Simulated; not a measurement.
# InWS4: a trial structure relaxed

The task: take a trial cell of InWS4 to zero force and stress.

Method: DFT PBE, scalar-relativistic, plane waves, PAW.

1 further run of the same task is left out (set aside as unsound or not needed).

## 1. The system as given

The structure is cubic, space group F-43m (No. 216). The conventional cell has a = 7.924 Å, b = 7.924 Å, c = 7.924 Å, α = 90.00°, β = 90.00°, γ = 90.00°. In (site symmetry -43m) has 12 S at 3.28 Å and 4 W at 3.43 Å as nearest neighbours. Around W (site symmetry -43m) lie 12 S at 3.29 Å and 4 In at 3.43 Å. Around S (site symmetry 3m) lie 6 S at 2.78 to 2.82 Å and 3 In at 3.28 Å and 3 W at 3.29 Å.

Coordinates:

```
CELL_PARAMETERS angstrom
0.00000 3.96194 3.96194
3.96194 0.00000 3.96194
3.96194 3.96194 0.00000
ATOMIC_POSITIONS crystal
In 0.00000 0.00000 0.00000
W 0.25000 0.25000 0.25000
S 0.12265 0.62578 0.62578
S 0.62578 0.12265 0.62578
S 0.62578 0.62578 0.12265
S 0.62578 0.62578 0.62578
```

The cell is invented: species swapped into a database cell of HoCu4Au (F-43m, No. 216), with W on the Ho sites, S on the Cu sites and In on the Au sites. Lengths come from tabulated atomic sizes and are only a guess.

## 2. Probe: one point on a coarse mesh

Input file input.yaml:

```yaml
crystal:
  lattice:
    - [0.0, 3.96193727, 3.96193727]
    - [3.96193727, 0.0, 3.96193727]
    - [3.96193727, 3.96193727, 0.0]
  atoms:
    - { symbol: In, position: [0.0, 0.0, 0.0] }
    - { symbol: W, position: [0.25, 0.25, 0.25] }
    - { symbol: S, position: [0.12264591, 0.6257847, 0.6257847] }
    - { symbol: S, position: [0.6257847, 0.12264591, 0.6257847] }
    - { symbol: S, position: [0.6257847, 0.6257847, 0.12264591] }
    - { symbol: S, position: [0.6257847, 0.6257847, 0.6257847] }
basis:
  ecutwfc: 420
kpoints:
  mp_grid: { grid: [4, 4, 4] }
hamiltonian:
  xc: pbe
scf:
  occupations: { method: gaussian, width: 0.1 }
  lower_state_search: "off"
output:
  forces: true
  stress: true
  eigenvalues: true
```

The run is started by

```bash
$ dft run input.yaml --threads 1 --pin off --max-ram 2560MiB --backend cpu --events-out ev --progress --plain --runs-dir out
```

Log (excerpt; [...] marks lines left out):

```text
Warning: RAYON_NUM_THREADS=1 ignored (pool sized by the plan → 1); use --threads N
[...]
Pseudopotentials: kind: paw
Pseudopotential: In, paw, valence charge 13, recommended cutoff 420 eV (normal), In.paw
Pseudopotential: W, paw, valence charge 14, recommended cutoff 420 eV (normal), W.paw
Pseudopotential: S, paw, valence charge 6, recommended cutoff 420 eV (normal), S.paw
Functional definition: PBE
[...]
Crystal: 6 atoms, lattice volume = 124.381 Å³
Basis set: ecut = 420 eV, 2421 PW (Γ), exchange–correlation on 80×80×80 points (8 copies of the dense FFT grid, shifted against one another)
Bands: 32, of which v1, the nominal top of the filled ones, is band 26 counted from 1 (25 counted from 0)
Symmetry: 24 space group operations
[...]
SCF converged after 6 iterations
Free energy (F): -19582.085588 eV
[...]
E sigma→0 (E₀):  -19582.054213 eV
Entropy (-TS):   -0.062750 eV (-10.458 meV/atom)
Fermi energy:    9.218058 eV
[...]
--- Forces (eV/Å), atoms counted from 1 ---
  atom   1  In     0.00000000    -0.00000000     0.00000000
  atom   2  W     -0.00000000     0.00000000    -0.00000000
  atom   3  S     -0.12355528     0.12355528     0.12355528
  atom   4  S      0.12355528    -0.12355528     0.12355528
  atom   5  S      0.12355528     0.12355528    -0.12355528
  atom   6  S     -0.12355528    -0.12355528    -0.12355528
[...]
--- Stress (GPa, compression-positive) ---
       -9.600175       0.000000       0.000000
        0.000000      -9.600175      -0.000000
        0.000000      -0.000000      -9.600175
  P = ⅓ Tr σ = -9.6002 GPa (-96.002 kbar)
--- Band table (eV; the first three rows and the last of 8) ---
[...]
```

Wall time 6.8 s (1 thread of Intel Xeon at 2.50GHz (Skylake/Cascade Lake), shared host); peak memory 0.37 GiB.

The probe gives pressure -9.6 GPa, largest force 0.21 eV/Å, gap on this mesh none (metal). A cheap, loose relaxation comes first.

## 3. A loose first relaxation

Edit input.yaml of step 2 so:

```diff
@@ -25 +25,9 @@
   eigenvalues: true
+  populations: true
+magnetization:
+  spin_polarized: true
+relax:
+  adjacent_minimum: "off"
+  f_tol: 0.04
+  max_steps: 70
+  cell: { stress_tol: 0.4 }
```

The run is started by

```bash
$ dft run input.yaml --threads 1 --pin off --max-ram 2560MiB --backend cpu --events-out ev --progress --plain --runs-dir out
```

Log:

```text
Warning: RAYON_NUM_THREADS=1 ignored (pool sized by the plan → 1); use --threads N
band count auto-derived: 34 (N_el = 51.0; filled up to band 26; 32 by the electrons, moments and atoms)
Engine: dft, x86_64-unknown-linux-gnu
Pseudopotentials: kind: paw
Pseudopotential: In, paw, valence charge 13, recommended cutoff 420 eV (normal), In.paw
Pseudopotential: W, paw, valence charge 14, recommended cutoff 420 eV (normal), W.paw
Pseudopotential: S, paw, valence charge 6, recommended cutoff 420 eV (normal), S.paw
Functional definition: PBE
  parameter kappa = 0.804
  parameter beta = 0.06672455060314922
  exchange = pbe_x(kappa = kappa, mu = beta*pi^2/3)
  correlation = pbe_c(beta = beta)
Crystal: 6 atoms, lattice volume = 124.381 Å³
Basis set: ecut = 420 eV, 2421 PW (Γ), exchange–correlation on 80×80×80 points (8 copies of the dense FFT grid, shifted against one another)
Bands: 34, of which v1, the nominal top of the filled ones, is band 26 counted from 1 (25 counted from 0)
Symmetry: 24 space group operations
Space group: F-43m (ITA 216), of the structure as read, at distance tolerance 5.0e-5 Å
k-points: 8 of 64 (time reversal used)
Non-local potential: In, projectors of the file, l = 0: 2, l = 1: 2, l = 2: 2, l = 3: 2
Non-local potential: W, projectors of the file, l = 0: 3, l = 1: 2, l = 2: 2, l = 3: 1
Non-local potential: S, projectors of the file, l = 0: 2, l = 1: 2, l = 2: 2
PAW form: soft (Blöchl's): semilocal exchange-correlation on the pseudo side does not see the compensation charge
PAW one-centre angular grid: In, 590 points (default); XC on 64 Gauss nodes
PAW one-centre angular grid: W, 590 points (default); XC on 64 Gauss nodes
PAW one-centre angular grid: S, 110 points (default); XC on 64 Gauss nodes
Initial density: superposition of atomic densities (chi_scale 0.1, normalization cell, long waves kept (reshape's long-wave potential 0.01 eV rms))
Initial wavefunctions: pseudopotential atomic-orbital guess
Functional: x = pbe(κ = 0.804, μ = 0.2195149727645171), c = pbe(β = 0.06672455060314922)
SCF iter   1: F=—  HF=-19582.999828 eV  |F-HF|=—  |Δ(HF+E_count)|=         —  Δρ=1.96e-2 (↑1.96e-2 ↓1.96e-2)  dr2=4.38e0  dr2_m=0.00e0  M=0.000 μB ∫|m|=0.000 μB  β_m=0.30  ethr=3.10e-3  ⟨swp⟩=6.0  Hψ=1210  notcnv=0
preconditioner: auto → Kerker (q_TF=auto, 2.352 Å⁻¹)  [metal: Δε(μ)=0.073 eV  Ē_g=9.524 eV  σ=0.100 eV  W_gap=0.38  n_scr=26 (ndim 8)  ℏωp=21.8 eV  f_vac=0.000  D(μ)=12.91/eV (n_scr^D=168)]
spin=Collinear: Kerker preconditioning applied to the charge; magnetization (m = ρ↑ − ρ↓) channel mixes plain (no charge-response kernel on spin).
SCF iter   2: F=—  HF=-19582.482895 eV  |F-HF|=—  |Δ(HF+E_count)|=   5.17e-1  Δρ=1.24e-2 (↑1.24e-2 ↓1.24e-2)  dr2=1.75e0  dr2_m=0.00e0  M=0.000 μB ∫|m|=0.000 μB  β_m=0.36  ethr=3.10e-3  ⟨swp⟩=2.0  Hψ=371  notcnv=0  defer=13
SCF iter   3: F=—  HF=-19577.087676 eV  |F-HF|=—  |Δ(HF+E_count)|=    5.40e0  Δρ=6.06e-2 (↑6.06e-2 ↓5.65e-2)  dr2=6.37e-1  dr2_m=3.84e0  M=8.608 μB ∫|m|=8.610 μB  ethr=3.10e-3  ⟨swp⟩=1.0  Hψ=257  notcnv=0  defer=13
Mixer restart at iter 3: flushing history
SCF iter   4: F=—  HF=-19581.827761 eV  |F-HF|=—  |Δ(HF+E_count)|=         —  Δρ=2.27e-2 (↑2.27e-2 ↓2.11e-2)  dr2=4.42e-1  dr2_m=4.93e-1  M=4.830 μB ∫|m|=4.845 μB  β_m=0.36  ethr=1.25e-3  ⟨swp⟩=4.0  Hψ=1434  notcnv=0  defer=32
SCF iter   5: F=—  HF=-19582.106549 eV  |F-HF|=—  |Δ(HF+E_count)|=   2.79e-1  Δρ=1.84e-2 (↑1.84e-2 ↓1.84e-2)  dr2=2.52e-1  dr2_m=3.58e-1  M=4.141 μB ∫|m|=4.162 μB  β_m=0.68  ethr=8.68e-4  ⟨swp⟩=2.1  Hψ=685  notcnv=0  defer=21
SCF iter   6: F=—  HF=-19582.462206 eV  |F-HF|=—  |Δ(HF+E_count)|=   3.56e-1  Δρ=1.01e-2 (↑1.01e-2 ↓5.65e-3)  dr2=2.35e-1  dr2_m=5.48e-2  M=3.743 μB ∫|m|=3.821 μB  β_m=0.76  ethr=4.93e-4  ⟨swp⟩=2.4  Hψ=896  notcnv=0  defer=21
SCF iter   7: F=—  HF=-19582.515276 eV  |F-HF|=—  |Δ(HF+E_count)|=   5.31e-2  Δρ=3.93e-3 (↑3.93e-3 ↓2.54e-3)  dr2=3.38e-2  dr2_m=6.23e-3  M=3.209 μB ∫|m|=3.891 μB  β_m=0.84  ethr=4.61e-4  ⟨swp⟩=2.4  Hψ=870  notcnv=0  defer=19
SCF iter   8: F=—  HF=-19582.516653 eV  |F-HF|=—  |Δ(HF+E_count)|=   1.38e-3  Δρ=1.60e-3 (↑1.60e-3 ↓1.02e-3)  dr2=1.72e-3  dr2_m=1.75e-3  M=3.314 μB ∫|m|=3.930 μB  β_m=0.92  ethr=6.62e-5  ⟨swp⟩=1.0  Hψ=562  notcnv=0  defer=19
SCF iter   9: F=—  HF=-19582.519543 eV  |F-HF|=—  |Δ(HF+E_count)|=   2.89e-3  Δρ=6.53e-4 (↑4.35e-4 ↓6.53e-4)  dr2=5.22e-4  dr2_m=1.91e-4  M=3.393 μB ∫|m|=3.988 μB  β_m=0.96  ethr=3.37e-6  ⟨swp⟩=2.0  Hψ=825  notcnv=0  defer=19
SCF iter  10: F=—  HF=-19582.519976 eV  |F-HF|=—  |Δ(HF+E_count)|=   4.33e-4  Δρ=1.31e-4 (↑6.75e-5 ↓1.31e-4)  dr2=5.97e-5  dr2_m=6.60e-6  M=3.394 μB ∫|m|=4.031 μB  β_m=0.96  ethr=1.02e-6  ⟨swp⟩=2.0  Hψ=823  notcnv=0  defer=19
SCF iter  11: F=—  HF=-19582.519995 eV  |F-HF|=—  |Δ(HF+E_count)|=   1.93e-5  Δρ=9.77e-5 (↑6.37e-5 ↓9.77e-5)  dr2=3.64e-5  dr2_m=4.00e-6  M=3.399 μB ∫|m|=4.039 μB  β_m=0.98  ethr=1.17e-7  ⟨swp⟩=2.0  Hψ=844  notcnv=0  defer=19
SCF iter  12: F=—  HF=-19582.519998 eV  |F-HF|=—  |Δ(HF+E_count)|=   2.22e-6  Δρ=2.41e-5 (↑1.86e-5 ↓2.41e-5)  dr2=1.26e-6  dr2_m=3.80e-7  M=3.399 μB ∫|m|=4.043 μB  β_m=0.99  ethr=7.13e-8  ⟨swp⟩=1.9  Hψ=710  notcnv=0  defer=19
SCF iter  13: F=-19582.519998 eV  HF=-19582.519998 eV  |F-HF|=2.40e-8  |Δ(HF+E_count)|=   3.91e-7  Δρ=3.54e-6 (↑3.54e-6 ↓1.69e-6)  dr2=3.73e-8  dr2_m=5.47e-9  M=3.398 μB ∫|m|=4.044 μB  ethr=1.96e-10  ⟨swp⟩=6.5  Hψ=2393  notcnv=0
SCF 1 converged in 13 iterations: F = -19582.519998 eV  dr2 = 3.73e-8
relax step   1: F+E_penalty+E_count = -19582.51999787 eV  Δ(F+E_penalty+E_count) = +0.000e0 eV  max|allowed force component| = 1.115e-1 eV/Å  Δτ_max = 0.0000 Å  P = -5.963 GPa  Ω = 124.381 Å³  (13 SCF iters, dr2 threshold 1.00e-7 eV, accepted)
[... 18 lines left out ...]
relax step   2: F+E_penalty+E_count = -19582.90216494 eV  Δ(F+E_penalty+E_count) = -3.822e-1 eV  max|allowed force component| = 5.331e-2 eV/Å  Δτ_max = 0.0244 Å  P = -1.616 GPa  Ω = 109.574 Å³  energy of the carried Pulay correction = +1.874e-3 eV  (9 SCF iters, dr2 threshold 6.00e-7 eV, accepted)
[... 13 lines left out ...]
relax step   3: F+E_penalty+E_count = -19582.91012046 eV  Δ(F+E_penalty+E_count) = -7.956e-3 eV  max|allowed force component| = 5.051e-2 eV/Å  Δτ_max = 0.0185 Å  P = +1.360 GPa  Ω = 104.908 Å³  energy of the carried Pulay correction = +2.515e-3 eV  (7 SCF iters, dr2 threshold 6.00e-7 eV, accepted)
[... 12 lines left out ...]
relax step   4: F+E_penalty+E_count = -19582.91897455 eV  Δ(F+E_penalty+E_count) = -8.854e-3 eV  max|allowed force component| = 4.935e-3 eV/Å  Δτ_max = 0.0091 Å  P = -0.117 GPa  Ω = 106.985 Å³  energy of the carried Pulay correction = +2.227e-3 eV  (7 SCF iters, dr2 threshold 6.00e-7 eV, accepted)
[... 11 lines left out ...]
relax step   5: F+E_penalty+E_count = -19582.91702889 eV  Δ(F+E_penalty+E_count) = +1.946e-3 eV  max|allowed force component| = 4.968e-3 eV/Å  Δτ_max = 0.0000 Å  P = -0.122 GPa  Ω = 106.985 Å³  stress off target by 1.22e-1 GPa  SCF on the basis re-selected at this cell (its energy is not comparable with the rows above)  (5 SCF iters)
basis re-selected at this cell: Δ(F+E_penalty+E_count) = +1.946e-3 eV, ΔP = -0.005 GPa vs the last step (what re-selecting the basis moved, of the pressure what is left beyond the Pulay correction that the steps carried, after the strain that the cell walked since its last selection, with what the two solves' SCF thresholds leave and, on support functions, any second-order correction that the steps lacked; it is no measure of the basis error at this ecutwfc). The dense FFT grid was sized anew with the basis: this SCF ran on 36×36×36 points, the steps before it on 40×40×40, so part of this shift can come from that change (see relax.cell in the input reference). This SCF's stress stands 1.22e-1 GPa from its target on what of the cell is left free (relax.cell.stress_tol is 4.00e-1 GPa) and its largest allowed force component is 4.97e-3 eV/Å (relax.f_tol is 4.00e-2 eV/Å): within both
SCF converged after 5 iterations
Magnetization: 2.1940 μB (26.5970 up, 24.4030 down)
Absolute magnetization: 2.4149 μB (∫|ρ↑−ρ↓|, with the PAW one-centre terms)
Spin contamination: 0.1680 ħ² per cell (⟨S²⟩ above its minimum at these occupations)
Per-site moments (μB) at R_I (Å): [(0.01338427924026165, 1.2903201162067752), (1.7207476617444766, 1.2871753503323788), (0.006667192060019245, 1.0842709705263085), (0.0066671920600192, 1.0842709705263085), (0.006667192060019112, 1.0842709705263085), (0.006667192060019114, 1.0842709705263087)]
Free energy (F): -19582.917029 eV
Harris-Foulkes:  -19582.917029 eV  (|F-HF|=3.64e-10)
Internal energy: -19582.894675 eV  (E = F + TS)
E sigma→0 (E₀):  -19582.905852 eV
Entropy (-TS):   -0.022354 eV (-3.726 meV/atom)
Fermi energy:    11.693626 eV
--- Per-component energies (eV) ---
  E_band       = -127.424065
  E_kinetic    = 1107.954833
  E_local      = -2236.301978  (includes V_loc(G=0)·N_el)
  E_nonlocal   = 489.074068
  E_hartree    = 819.003861
  E_xc         = -865.210483
  E_vxc        = -680.800698  (∫ρ·V_xc dr)
  E_paw        = -15116.455674  (= ΣΔE_a)
  E_vpaw       = -445.359308  (= ΣTr[D̂ρ^β])
  E_aug_tail   = -0.000027  (compensation charges beyond the density's cutoff)
  E_ewald      = -3780.959275
  E_smearing   = -0.022354  (= −TS)
  E_closure    = 0.000000  (closes the sum)
  Σ components = -19582.917029   (vs F -19582.917029, Δ=0.00e0)
--- Forces (eV/Å), atoms counted from 1 ---
  atom   1  In     0.00000000    -0.00000000    -0.00000000
  atom   2  W     -0.00000000     0.00000000    -0.00000000
  atom   3  S     -0.00496844     0.00496844     0.00496844
  atom   4  S      0.00496844    -0.00496844     0.00496844
  atom   5  S      0.00496844     0.00496844    -0.00496844
  atom   6  S     -0.00496844    -0.00496844    -0.00496844
  max |Σ_I F_I| component: 1.56e-17 eV/Å
--- Stress (GPa, compression-positive) ---
       -0.122007       0.000000       0.000000
        0.000000      -0.122007       0.000000
        0.000000      -0.000000      -0.122007
  P = ⅓ Tr σ = -0.1220 GPa (-1.220 kbar)
--- Band table (eV; the first three rows and the last of 16) ---
  k-point 0 ↑: bands = ["-63.4008", "-27.7071", "-27.7071", "-27.7071", "-4.9635", "-2.7818", "-2.7818", "-2.7818", "-2.7512", "-2.7512", "-0.3939", "-0.3939", "-0.3939", "2.9877", "5.1702", "5.1702", "5.1702", "6.5188", "6.5188", "6.8622", "10.7432", "10.7432", "10.7432", "12.2277", "12.2277", "12.4760", "12.4760", "12.4760", "13.0487", "13.0487", "13.0487", "13.2681", "13.8024", "13.8024"]
[... 3 lines left out ...]
--- Relaxed structure (4 steps of the walk, 4 accepted, 1 SCFs on fresh bases) ---
  F+E_penalty+E_count = -19582.91702889 eV   max|allowed force component| = 4.968e-3 eV/Å   (the final SCF, on the basis selected at the relaxed cell)
  cell:  # Å, volume = 106.9847 Å³
    - [4.585834829606033e-34, 3.767881759041025, 3.7678817590410256]
    - [3.767881759041025, -1.630519050526589e-33, 3.7678817590410256]
    - [3.767881759041025, 3.767881759041025, -1.054742010809387e-32]
  atoms:
    - { symbol: In, position: [-1.8243636864140798e-20, 1.8243636864139612e-20, -1.82436368641308e-20] }
    - { symbol: W, position: [0.24999999999999997, 0.24999999999999997, 0.25] }
    - { symbol: S, position: [0.13003309410064157, 0.6233223019664529, 0.6233223019664528] }
    - { symbol: S, position: [0.6233223019664529, 0.13003309410064157, 0.6233223019664528] }
    - { symbol: S, position: [0.6233223019664529, 0.6233223019664529, 0.13003309410064157] }
    - { symbol: S, position: [0.6233223019664529, 0.6233223019664529, 0.6233223019664529] }
--- Löwdin populations: 6 sites ---
  site symbol       q [e]    m [muB]
     0     In     13.1054     0.0462
     1      W     13.4128     2.0615
     2      S      6.0055     0.0073
     3      S      6.0055     0.0073
     4      S      6.0055     0.0073
     5      S      6.0055     0.0073
  spilling = 0.009016 (of n_electrons = 51.000000)
```

It took 83 s on 1 thread of Intel Xeon at 2.50GHz (Skylake/Cascade Lake), shared host; peak memory 0.43 GiB.

The steps of the relaxation:

| step | energy from step 1 (eV/cell) | largest force component (eV/Å) | pressure (GPa) | volume (Å³) |
| --- | --- | --- | --- | --- |
| 1 | 0.0000 | 0.1115 | -5.96 | 124.38 |
| 2 | -0.3822 | 0.0533 | -1.62 | 109.57 |
| 3 | -0.3901 | 0.0505 | 1.36 | 104.91 |
| 4 | -0.3990 | 0.0049 | -0.12 | 106.98 |
| 5 | -0.3970 | 0.0050 | -0.12 | 106.98 |

Step 1 is the start. Step 5 repeats the geometry before it on a plane-wave basis chosen anew for that cell, so its energy need not be comparable with the rows above.

Lengths and angles in the start's conventional setting:

|  | before | after | change |
| --- | --- | --- | --- |
| a (Å) | 7.924 | 7.536 | -4.9 % |
| b (Å) | 7.924 | 7.536 | -4.9 % |
| c (Å) | 7.924 | 7.536 | -4.9 % |
| volume (Å³/atom) | 20.73 | 17.83 | -14.0 % |
| shortest distance (Å) | 2.784 | 2.629 | -5.6 % |
| space group (0.01 Å) | F-43m | F-43m | same |

The run keeps the 24 symmetry operations of the start, so it could not have lowered the symmetry.

By site:

```
atom  moment in the atom's sphere (μB)  Löwdin electrons
 In1                              0.01             13.11
  W2                              1.72             13.41
  S3                              0.01              6.01
  S4                              0.01              6.01
  S5                              0.01              6.01
  S6                              0.01              6.01
```

The Löwdin counts miss 0.46 of the 51 electrons, which the atomic orbitals do not span, so they are no charges.

[end of part 1 of 3]
